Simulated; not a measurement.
# Ag2S: a closer look at a trial structure

Program: an electronic-structure code. Level of theory: DFT PBE, scalar-relativistic, plane waves, PAW. These are calculated values, not measurements.

### Step 1. The structure to begin with

The structure is cubic, space group Fd-3m (No. 227). Conventional cell: a = 10.869 Å, b = 10.869 Å, c = 10.869 Å, α = 90.00°, β = 90.00°, γ = 90.00°. Ag (site symmetry -3m) is surrounded by 2 S at 2.35 Å. Around S (site symmetry -43m) lie 4 Ag at 2.35 Å.

Structure file:

```
Ag S
1.0
     0.00000    5.43475    5.43475
     5.43475    0.00000    5.43475
     5.43475    5.43475    0.00000
Ag S
4 2
Direct
  0.12500 0.12500 0.12500
  0.12500 0.12500 0.62500
  0.12500 0.62500 0.12500
  0.62500 0.12500 0.12500
  0.25000 0.25000 0.25000
  0.00000 0.00000 0.00000
```

It is the end of an earlier relaxation with the same method, starting from a generated guess, and another structure or a mixture of phases may lie lower. At a tolerance of 0.02 Å it has space group Fd-3m (No. 227); it has 53.51 Å³/atom, an uncorrected energy of -0.02 eV/atom over the elements and, on its mesh, gap 2.43 eV.

### Step 2. Point at V/V0 = 0.97

File input.yaml:

```yaml
crystal:
  lattice:
    - [0.0, 5.37984975, 5.37984975]
    - [5.37984975, 0.0, 5.37984975]
    - [5.37984975, 5.37984975, 0.0]
  atoms:
    - { symbol: Ag, position: [0.125, 0.125, 0.125] }
    - { symbol: Ag, position: [0.125, 0.125, 0.625] }
    - { symbol: Ag, position: [0.125, 0.625, 0.125] }
    - { symbol: Ag, position: [0.625, 0.125, 0.125] }
    - { symbol: S, position: [0.25, 0.25, 0.25] }
    - { symbol: S, position: [0.0, 0.0, 0.0] }
basis:
  ecutwfc: 420
kpoints:
  mp_grid: { grid: [6, 6, 6] }
hamiltonian:
  xc: pbe
scf:
  occupations: { method: gaussian, width: 0.02 }
output:
  forces: true
  stress: true
  eigenvalues: true
```

Started as:

```bash
$ dft run input.yaml --threads 1 --pin off --max-ram 2560MiB --backend cpu --events-out ev --progress --plain --runs-dir out
```

Q: Estimate wall time and peak memory on 1 thread of Arm Neoverse V1, shared host.

About 13 s, with a peak of 0.58 GiB.
